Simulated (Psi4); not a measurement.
# HF/def2-SVP run of CHClGaNO (SMILES O=C=[N][GaH][Cl])

Aim: the vertical ionisation energy of CHClGaNO at HF/def2-SVP, from 2 runs. 

Program for the calculation: Psi4 1.11.

## 1. The structure to begin with

CHClGaNO has 6 atoms, charge 0, and is taken as a singlet. SMILES: `O=C=[N][GaH][Cl]`. The coordinates come from a PBE0-D4/def2-TZVP relaxation. This is one conformer, not always the lowest.

Bond lengths: O1–C2 1.163 Å, C2–N3 1.203 Å, N3–Ga4 1.824 Å, Ga4–Cl5 2.132 Å, Ga4–H6 1.540 Å. Angles: O1–C2–N3 176.4°, C2–N3–Ga4 142.4°, N3–Ga4–Cl5 115.2°, N3–Ga4–H6 121.8°, Cl5–Ga4–H6 123.0°.

## 2. A single-point energy at HF/def2-SVP

Input file input.inp:

```
memory 1600 mb

molecule geom {
  0 1
  O     -0.700200    -2.626600    -0.696700
  C     -0.691800    -1.486000    -0.467600
  N     -0.756800    -0.304700    -0.247900
  Ga     0.248500     1.124400     0.275700
  Cl     2.297400     0.694600     0.677800
  H     -0.354900     2.534400     0.412700
  units angstrom
  symmetry c1
}

set basis def2-SVP
set puream true
set scf_type pk

e_tot = energy('hf')
print_variables()
```

Started as:

```console
$ psi4 -n 1 input.inp input.out
```

input.out:

```text
[...]
  Running in c1 symmetry.
[...]
  Nuclear repulsion =  378.168382856798132
[...]
  Multiplicity = 1
[...]
  Nalpha       = 35
  Nbeta        = 35
[...]
    Number of basis functions: 97
[...]
   @RHF iter   1: -2548.68697966224454   -3.36418e+00   2.34082e-02 DIIS/ADIIS
[...]
   @RHF iter   9: -2550.09172374350101   -9.75051e-08   7.57768e-07 DIIS
[...]
    Orbital Energies [Eh]
    ---------------------
    Doubly Occupied:
       1A   -378.848115     2A   -104.789899     3A    -48.216166
       4A    -42.558781     5A    -42.555414     6A    -42.554544
       7A    -20.606057     8A    -15.581398     9A    -11.412127
      10A    -10.553122    11A     -8.027496    12A     -8.025345
      13A     -8.025117    14A     -6.459594    15A     -4.558583
      16A     -4.553823    17A     -4.551508    18A     -1.451840
      19A     -1.281401    20A     -1.271798    21A     -1.267950
      22A     -1.264016    23A     -1.263372    24A     -1.219551
      25A     -1.075377    26A     -0.753687    27A     -0.710596
      28A     -0.649657    29A     -0.648401    30A     -0.568838
      31A     -0.509465    32A     -0.477278    33A     -0.463047
      34A     -0.449281    35A     -0.445770
[...]
  @RHF Final Energy: -2550.09172374350101
   => Energetics <=
    Nuclear Repulsion Energy =            378.1683828567981323
    One-Electron Energy =               -4301.2236641894041895
    Two-Electron Energy =                1372.9635575891052213
    Total Energy =                      -2550.0917237435010065
[...]
 Multipole Moments:
 ------------------------------------------------------------------------------------
     Multipole            Electronic (a.u.)      Nuclear  (a.u.)        Total (a.u.)
 ------------------------------------------------------------------------------------
 L = 1.  Multiply by 2.5417464519 to convert [e a0] to [Debye]
 Dipole X            :          0.8555384           -1.0890855           -0.2335471
 Dipole Y            :          4.8861323           -3.8438148            1.0423176
 Dipole Z            :          1.1760493           -1.0242108            0.1518385
 Magnitude           :                                                    1.0789000
[...]
```

Wall time 3.6 s (1 thread of Intel Xeon at 2.60GHz (Ice Lake), shared host); peak memory 0.37 GiB.

## 3. The doublet cation

Input file calc.dat:

```
memory 1.6 GB

molecule mol {
  1 2
  O     -0.700200    -2.626600    -0.696700
  C     -0.691800    -1.486000    -0.467600
  N     -0.756800    -0.304700    -0.247900
  Ga     0.248500     1.124400     0.275700
  Cl     2.297400     0.694600     0.677800
  H     -0.354900     2.534400     0.412700
  units angstrom
  symmetry c1
}

set basis def2-SVP
set reference uhf
set puream true
set scf_type pk
set maxiter 100

e_tot, wfn = energy("hf", return_wfn=True)
print_variables()
```

Started as:

```console
$ psi4 -n 1 calc.dat calc.out
```

calc.out:

```text
[...]
  Running in c1 symmetry.
[...]
  Nuclear repulsion =  378.168382856798132
[...]
  Multiplicity = 2
[...]
  Nalpha       = 35
  Nbeta        = 34
[...]
    Number of basis functions: 97
[...]
   @UHF iter   1: -2548.20604864285815   -2.88325e+00   2.36950e-02 ADIIS/DIIS
[...]
   @UHF iter  17: -2549.68770820739837   -1.61394e-07   6.85612e-07 DIIS
[...]
   @S^2 Observed:                7.577812931E-01
[...]
    Orbital Energies [Eh]
    ---------------------
    Alpha Occupied:
       1A   -379.070794     2A   -105.187414     3A    -48.439550
       4A    -42.781528     5A    -42.779379     6A    -42.777399
       7A    -20.767338     8A    -15.760146     9A    -11.577131
      10A    -10.949668    11A     -8.441363    12A     -8.418069
      13A     -8.415908    14A     -6.682439    15A     -4.779639
      16A     -4.778491    17A     -4.772738    18A     -1.607680
      19A     -1.519577    20A     -1.495768    21A     -1.491020
      22A     -1.485175    23A     -1.484238    24A     -1.454547
      25A     -1.399675    26A     -0.945602    27A     -0.899630
      28A     -0.882085    29A     -0.852911    30A     -0.826528
      31A     -0.806205    32A     -0.805987    33A     -0.710931
      34A     -0.624994    35A     -0.618899
[...]
  @UHF Final Energy: -2549.68770820739837
   => Energetics <=
    Nuclear Repulsion Energy =            378.1683828567981323
    One-Electron Energy =               -4284.3097703362100219
    Two-Electron Energy =                1356.4536792720139147
    Total Energy =                      -2549.6877082073979182
  UHF NO Occupations:
  HONO-2 :   33  A 1.9994199
  HONO-1 :   34  A 1.9970697
  HONO-0 :   35  A 1.0000000
  LUNO+0 :   36  A 0.0029303
  LUNO+1 :   37  A 0.0005801
[...]
 Multipole Moments:
 ------------------------------------------------------------------------------------
     Multipole            Electronic (a.u.)      Nuclear  (a.u.)        Total (a.u.)
 ------------------------------------------------------------------------------------
 L = 1.  Multiply by 2.5417464519 to convert [e a0] to [Debye]
 Dipole X            :          2.9417144           -1.0890855            1.8526289
 Dipole Y            :          5.4679362           -3.8438148            1.6241214
 Dipole Z            :          1.7883439           -1.0242108            0.7641331
 Magnitude           :                                                    2.5795162
[...]
```

Run time: 4.5 s. Hardware: 1 thread of Intel Xeon at 2.60GHz (Ice Lake), shared host; peak memory 0.37 GiB.

## 4. What came out

Level: HF/def2-SVP.

| quantity | value |
| --- | --- |
| singlet CHClGaNO: total energy | -2550.09172 Eh |
| singlet CHClGaNO: dipole moment | 2.74 D |
| singlet CHClGaNO: HOMO energy | -12.13 eV |
| singlet CHClGaNO: LUMO energy | 1.17 eV |
| singlet CHClGaNO: HOMO–LUMO gap | 13.30 eV |
| doublet cation: total energy | -2549.68771 Eh |
| doublet cation: HOMO energy (highest over α and β) | -16.79 eV |
| doublet cation: LUMO energy (lowest over α and β) | -9.56 eV |
| doublet cation: ⟨S²⟩ | 0.758 |
| vertical ionisation energy (to the doublet cation) | 10.994 eV |

In words: The vertical ionisation energy comes to 10.99 eV (254 kcal/mol). The negative HOMO energy of the first species, 12.13 eV, lies 1.14 eV above that difference.
